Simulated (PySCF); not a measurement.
# C₄H₁₀O₃Si: runs on many settings

Aim: see how C₄H₁₀O₃Si (`COC[SiH2]OC(C)=O`) answers to the choice of functional, basis, grid and SCF options.

Computed with PySCF 2.14.0, with density-fitted response routines of our own, on a single molecule, in the gas phase or a continuum. Atoms count from 0, in the outputs and in this text.

## 1. The molecule as given

18 atoms, charge 0, multiplicity 1; geometry from: GFN2-xTB.

Bonds of the start (Å): C0–O1 1.40, O1–C2 1.41, C2–Si3 1.90, Si3–O4 1.66, O4–C5 1.33, C5–C6 1.50, C5–O7 1.20, C0–H8 1.10, C0–H9 1.10, C0–H10 1.09, C2–H11 1.10, C2–H12 1.10, Si3–H13 1.46, Si3–H14 1.46, C6–H15 1.09, C6–H16 1.09, C6–H17 1.09.

## 2. NMR shieldings: PBE0/pcSseg-1

What the job is given:

```
{"job": {"kind": "nmr", "xc": "PBE0", "basis": "pcSseg-1"}, "charge": 0, "multiplicity": 1}
C     -3.034652     0.960007     0.426085
O     -1.910965     0.134724     0.273664
C     -1.562214    -0.090322    -1.077245
Si    -0.039698    -1.228324    -1.041176
O      1.171049    -0.187776    -0.595715
C      2.417801    -0.597123    -0.369528
C      3.319969     0.526862     0.053711
O      2.750425    -1.742211    -0.503781
H     -2.864003     1.951100    -0.014637
H     -3.919610     0.515342    -0.048090
H     -3.209190     1.063717     1.495403
H     -2.393873    -0.575499    -1.604318
H     -1.375211     0.866094    -1.584372
H     -0.203853    -2.265831    -0.033840
H      0.262139    -1.746277    -2.375460
H      2.900389     1.010896     0.932680
H      3.369198     1.264075    -0.744869
H      4.313540     0.146864     0.270313
```

Method: GIAO PBE0/pcSseg-1 NMR shielding, non-relativistic, gas phase.

On the command line:

```bash
$ OMP_NUM_THREADS=1 python probes_run.py task.json out
```

One launch serves the whole session: the jobs run in the order shown.

Standard output:

```text
coarse grid: 15432 points
cycle   1  E = -672.7585768240  dE =  1.105e+00  |g| = 1.046e+00  |ddm| = 3.662e+00
cycle   2  E = -672.4221188046  dE =  3.365e-01  |g| = 1.720e+00  |ddm| = 1.891e+00
cycle   3  E = -672.9477653368  dE = -5.256e-01  |g| = 2.563e-01  |ddm| = 1.290e+00
cycle   4  E = -672.9587227637  dE = -1.096e-02  |g| = 9.759e-02  |ddm| = 2.197e-01
cycle   5  E = -672.9602641313  dE = -1.541e-03  |g| = 2.323e-02  |ddm| = 6.585e-02
cycle   6  E = -672.9603764026  dE = -1.123e-04  |g| = 4.724e-03  |ddm| = 1.759e-02
cycle   7  E = -672.9603806370  dE = -4.234e-06  |g| = 1.114e-03  |ddm| = 3.208e-03
final grid: 144104 points
cycle   8  E = -673.0385666493  dE = -1.648e-05  |g| = 1.555e-02  |ddm| = 2.186e-02
cycle   9  E = -673.0385072330  dE =  5.942e-05  |g| = 2.406e-02  |ddm| = 2.166e-02
cycle  10  E = -673.0386086135  dE = -1.014e-04  |g| = 2.731e-03  |ddm| = 1.419e-02
cycle  11  E = -673.0386099866  dE = -1.373e-06  |g| = 4.790e-04  |ddm| = 1.821e-03
cycle  12  E = -673.0386100265  dE = -3.987e-08  |g| = 1.389e-04  |ddm| = 4.445e-04
cycle  13  E = -673.0386100306  dE = -4.099e-09  |g| = 2.581e-05  |ddm| = 1.302e-04
cycle  14  E = -673.0386100307  dE = -1.387e-10  |g| = 6.664e-06  |ddm| = 2.870e-05
converged SCF energy = -673.0386100307

GIAO shielding tensors (ppm)
atom      isotropic    diamagn.    paramagn.     s11        s22        s33       span
  0 C      121.329     243.210    -121.881     90.111     90.513    183.362     93.252
  1 O      331.784     401.627     -69.843    314.519    328.604    352.228     37.709
  2 C      120.623     252.844    -132.221     89.374     97.871    174.622     85.248
  3 Si     370.028     882.284    -512.256    330.093    374.754    405.238     75.145
  4 O      139.122     405.115    -265.993      0.408    187.161    229.797    229.389
  5 C       10.100     246.880    -236.780    -91.903     47.554     74.650    166.553
  6 C      162.760     247.785     -85.025    140.532    153.800    193.947     53.415
  7 O     -135.320     401.189    -536.510   -401.455   -249.612    245.107    646.562
  8 H       28.414      29.627      -1.213     24.645     26.427     34.171      9.526
  9 H       28.456      28.100       0.356     24.735     26.292     34.340      9.606
 10 H       27.748      29.394      -1.646     23.796     25.145     34.302     10.506
 11 H       28.725      31.162      -2.437     25.494     27.301     33.380      7.886
 12 H       28.299      33.412      -5.113     25.625     27.032     32.242      6.617
 13 H       26.682      31.396      -4.715     23.278     25.701     31.066      7.787
 14 H       26.766      30.161      -3.395     23.155     25.507     31.637      8.482
 15 H       29.409      30.163      -0.754     25.570     29.097     33.560      7.990
 16 H       29.430      28.037       1.393     25.873     28.663     33.753      7.880
 17 H       29.861      25.902       3.958     25.702     28.128     35.753     10.051
```

Wall time 28 s (1 thread of Arm Neoverse V1, shared host); peak memory 0.84 GiB.

Shifts follow as δ = σ(reference) − σ, with reference shieldings (ppm) from runs at the same level and on the same kind of geometry: 1H TMS 31.72, 13C TMS 186.9, 29Si TMS 349.2, 17O H2O 336.1. The references are single molecules in the gas phase, so shifts against H2O, NH3, PH3, H3PO4 or CFCl3 are not on the usual liquid scales and can be off by tens of ppm. Atoms listed in one row are averaged.

| atoms | environment | σ (ppm) | δ (ppm) | δ scaled to CDCl3 |
| --- | --- | --- | --- | --- |
| C5 | carbonyl carbon | 10.1 | 176.8 | 170.7 |
| C2 | sp3 CH2 bonded to O and Si | 120.6 | 66.3 | 62.8 |
| C0 | methyl carbon bonded to O | 121.3 | 65.6 | 62.1 |
| C6 | methyl carbon α to a carbonyl | 162.8 | 24.2 | 21.7 |
| H13, H14 | hydrogen on a silicon bonded to C, O | 26.72 | 4.99 | – |
| H8, H9, H10 | hydrogen on a methyl carbon bonded to O | 28.21 | 3.51 | 3.42 |
| H11, H12 | hydrogen on an sp3 CH2 bonded to O and Si | 28.51 | 3.20 | 3.13 |
| H15, H16, H17 | hydrogen on a methyl carbon α to a carbonyl | 29.57 | 2.15 | 2.13 |
| O7 | carbonyl oxygen | -135.3 | 471.4 | – |
| O4 | oxygen bonded to C, Si | 139.1 | 197.0 | – |
| O1 | ether oxygen | 331.8 | 4.3 | – |
| Si3 | silicon bonded to C, O, 2 H | 370.0 | -20.9 | – |

The scaled column applies a straight-line fit of computed shieldings to shifts measured in CDCl3 (root-mean-square error 0.16 ppm for H, 1.9 ppm for C).

The run also stored atomic charges by several schemes (e):

| atoms | Mulliken | IAO | Hirshfeld | ESP fit |
| --- | --- | --- | --- | --- |
| C0 | -0.02 | -0.20 | -0.04 | -0.21 |
| O1 | -0.52 | -0.39 | -0.15 | -0.25 |
| C2 | -0.25 | -0.34 | -0.09 | -0.18 |
| Si3 | 0.84 | 1.01 | 0.40 | 0.57 |
| O4 | -0.58 | -0.59 | -0.19 | -0.49 |
| C5 | 0.40 | 0.54 | 0.23 | 0.87 |
| C6 | -0.24 | -0.47 | -0.12 | -0.64 |
| O7 | -0.40 | -0.45 | -0.26 | -0.56 |

Mayer bond orders: C0–O1 0.93, O1–C2 0.89, C2–Si3 0.89, Si3–O4 0.85, O4–C5 1.06, C5–C6 1.00, C5–O7 1.96.

## 3. Ultraviolet spectrum: PBE0/def2-SVPD

The job, as its differences from that of step 2:

```diff
@@ -1,2 +1,2 @@
-{"job": {"kind": "nmr", "xc": "PBE0", "basis": "pcSseg-1"}, "charge": 0, "multiplicity": 1}
+{"job": {"kind": "uv", "xc": "PBE0", "basis": "def2-SVPD", "nstates": 6, "ntriplets": 2}, "charge": 0, "multiplicity": 1}
 C     -3.034652     0.960007     0.426085
```

With the program's defaults for keys left out, this is: TDDFT PBE0/def2-SVPD, vertical, gas phase, core orbitals frozen in the response.

Standard output:

```text
coarse grid: 15432 points
cycle   1  E = -672.4409143862  dE =  1.041e+00  |g| = 9.935e-01  |ddm| = 5.780e+00
cycle   2  E = -672.0958818949  dE =  3.450e-01  |g| = 1.681e+00  |ddm| = 3.958e+00
cycle   3  E = -672.6225052660  dE = -5.266e-01  |g| = 2.354e-01  |ddm| = 2.832e+00
cycle   4  E = -672.6318929377  dE = -9.388e-03  |g| = 9.568e-02  |ddm| = 3.297e-01
cycle   5  E = -672.6334842005  dE = -1.591e-03  |g| = 2.328e-02  |ddm| = 1.274e-01
cycle   6  E = -672.6336016632  dE = -1.175e-04  |g| = 4.774e-03  |ddm| = 3.711e-02
cycle   7  E = -672.6336056754  dE = -4.012e-06  |g| = 1.590e-03  |ddm| = 7.813e-03
final grid: 144104 points
cycle   8  E = -672.7404486907  dE = -1.958e-05  |g| = 1.457e-02  |ddm| = 1.002e-01
cycle   9  E = -672.7403908236  dE =  5.787e-05  |g| = 2.293e-02  |ddm| = 3.663e-02
cycle  10  E = -672.7404879079  dE = -9.708e-05  |g| = 2.453e-03  |ddm| = 2.417e-02
cycle  11  E = -672.7404890939  dE = -1.186e-06  |g| = 4.567e-04  |ddm| = 3.114e-03
cycle  12  E = -672.7404891338  dE = -3.993e-08  |g| = 1.282e-04  |ddm| = 6.868e-04
cycle  13  E = -672.7404891373  dE = -3.473e-09  |g| = 3.065e-05  |ddm| = 2.023e-04
cycle  14  E = -672.7404891375  dE = -2.194e-10  |g| = 9.476e-06  |ddm| = 5.678e-05
converged SCF energy = -672.7404891375

Static polarisability (au): isotropic 86.030, principal 72.169 84.357 101.564

Singlet excitations
state   eV       nm        f      main configurations
  1   5.8685    211.3   0.00088   H-1->L 0.97
  2   6.9392    178.7   0.00474   H->L 0.70, H->L+2 0.19
  3   7.0345    176.3   0.02598   H->L+2 0.73, H->L 0.23
  4   7.1713    172.9   0.00575   H->L+1 0.88
  5   7.4334    166.8   0.02847   H-1->L+1 0.95
  6   7.6520    162.0   0.00024   H->L+3 0.53, H->L+5 0.19, H->L+4 0.15

Triplet excitations (Tamm-Dancoff, eV): 5.3143 6.2539
```

It took 49 s on 1 thread of Arm Neoverse V1, shared host; peak memory 0.97 GiB.

The orbitals next to the gap, with their largest atomic shares:

| orbital | eV | atoms |
| --- | --- | --- |
| HOMO−3 | -9.12 | O4 32 %, O7 20 %, Si3 17 % |
| HOMO−2 | -8.69 | C2 27 %, O1 26 %, Si3 17 % |
| HOMO−1 | -8.15 | O7 67 %, O4 11 %, C6 8 % |
| HOMO | -7.71 | O1 60 %, C0 10 %, C2 10 % |
| LUMO | 0.06 | C5 37 %, O7 29 %, O4 12 % |
| LUMO+1 | 0.47 | Si3 25 %, C5 12 %, C6 11 % |
| LUMO+2 | 0.56 | Si3 22 %, C0 14 %, C2 14 % |

With each of the 6 states as a Gaussian band of 0.4 eV half-width at 1/e, the curve within the window shown has maxima at 211 nm (ε 36), 172 nm (ε 2,100) L/(mol cm). Beyond the last state computed it falls off for lack of states. The curve at chosen wavelengths:

(nm, ε (L/mol/cm)): (156, 231), (159, 550), (162, 1006), (165, 1488), (169, 1949), (172, 2066), (175, 1972), (178, 1694), (181, 1304), (184, 897), (188, 458), (191, 246), (194, 124), (197, 63), (200, 39), (203, 33), (207, 34), (210, 36), (213, 35), (216, 32), (219, 27), (222, 22), (226, 14), (229, 10), (232, 6), (235, 4)

Ground-state properties from the same run:

| property | computed |
| --- | --- |
| dipole moment (D) | 3.15 |
| polarisability (Å³) | 12.75 |
| HOMO–LUMO gap (eV) | 7.77 |
| −ε(HOMO) (eV) | 7.71 |

## 4. Ultraviolet spectrum: LC-wPBE/pcseg-1 in chloroform

The job, as its differences from that of step 3:

```diff
@@ -1,2 +1,2 @@
-{"job": {"kind": "uv", "xc": "PBE0", "basis": "def2-SVPD", "nstates": 6, "ntriplets": 2}, "charge": 0, "multiplicity": 1}
+{"job": {"kind": "uv", "xc": "LC-wPBE", "basis": "pcseg-1", "solvent": "chloroform", "nstates": 12, "ntriplets": 5, "tda": true}, "charge": 0, "multiplicity": 1}
 C     -3.034652     0.960007     0.426085
```

Method: TDA LC-wPBE/pcseg-1, vertical, IEF-PCM chloroform (non-equilibrium linear response), core orbitals frozen in the response.

Standard output:

```text
coarse grid: 15432 points
cycle   1  E = -672.9327161054  dE =  1.363e+00  |g| = 1.035e+00  |ddm| = 4.016e+00
cycle   2  E = -672.9109612440  dE =  2.175e-02  |g| = 1.180e+00  |ddm| = 1.415e+00
cycle   3  E = -673.1472607807  dE = -2.363e-01  |g| = 8.921e-02  |ddm| = 7.296e-01
cycle   4  E = -673.1483757159  dE = -1.115e-03  |g| = 6.658e-02  |ddm| = 1.015e-01
cycle   5  E = -673.1491693333  dE = -7.936e-04  |g| = 1.015e-02  |ddm| = 5.106e-02
cycle   6  E = -673.1492009698  dE = -3.164e-05  |g| = 2.796e-03  |ddm| = 1.610e-02
cycle   7  E = -673.1492038581  dE = -2.888e-06  |g| = 9.523e-04  |ddm| = 4.901e-03
final grid: 144104 points
cycle   8  E = -673.2451629212  dE = -3.312e-05  |g| = 6.329e-03  |ddm| = 2.048e-02
cycle   9  E = -673.2451646436  dE = -1.722e-06  |g| = 6.302e-03  |ddm| = 8.205e-03
cycle  10  E = -673.2451716669  dE = -7.023e-06  |g| = 5.987e-04  |ddm| = 3.772e-03
cycle  11  E = -673.2451717933  dE = -1.265e-07  |g| = 2.457e-04  |ddm| = 6.706e-04
cycle  12  E = -673.2451718088  dE = -1.551e-08  |g| = 1.049e-04  |ddm| = 3.807e-04
cycle  13  E = -673.2451718113  dE = -2.427e-09  |g| = 2.698e-05  |ddm| = 9.545e-05
cycle  14  E = -673.2451718116  dE = -3.199e-10  |g| = 5.214e-06  |ddm| = 6.618e-05
converged SCF energy = -673.2451718116

Static polarisability (au): isotropic 82.692, principal 72.306 82.514 93.254

Singlet excitations
state   eV       nm        f      main configurations
  1   6.1266    202.4   0.00226   H-1->L 0.90
  2   7.9755    155.5   0.02083   H->L+2 0.47, H->L+3 0.30, H->L 0.10
  3   8.5856    144.4   0.02331   H->L+1 0.77
  4   8.6917    142.6   0.04310   H-2->L+1 0.74
  5   8.7319    142.0   0.01676   H-6->L 0.41, H-3->L 0.13, H-4->L 0.12
  6   8.8080    140.8   0.03203   H-3->L 0.40, H-1->L+1 0.17, H-6->L 0.16
  7   9.0214    137.4   0.00908   H-3->L+1 0.78
  8   9.1731    135.2   0.02616   H-2->L+2 0.23, H-2->L+3 0.19, H-2->L 0.15
  9   9.2285    134.3   0.17860   H->L+2 0.22, H->L+5 0.17, H->L 0.16
 10   9.3980    131.9   0.24370   H-1->L+1 0.47, H-3->L 0.27
 11   9.7496    127.2   0.06248   H->L+3 0.28, H-2->L+2 0.19, H->L+5 0.15
 12   9.7557    127.1   0.10813   H-2->L+2 0.31, H->L+3 0.14, H-2->L 0.10

Triplet excitations (Tamm-Dancoff, eV): 5.5410 6.5243 7.4620 8.2018 8.2777
```

Wall time 31 s (1 thread of Arm Neoverse V1, shared host); peak memory 0.9 GiB.

Key values: HOMO -10.28 eV, LUMO 2.58 eV; lowest singlet 6.13 eV.

[end of part 1 of 2]
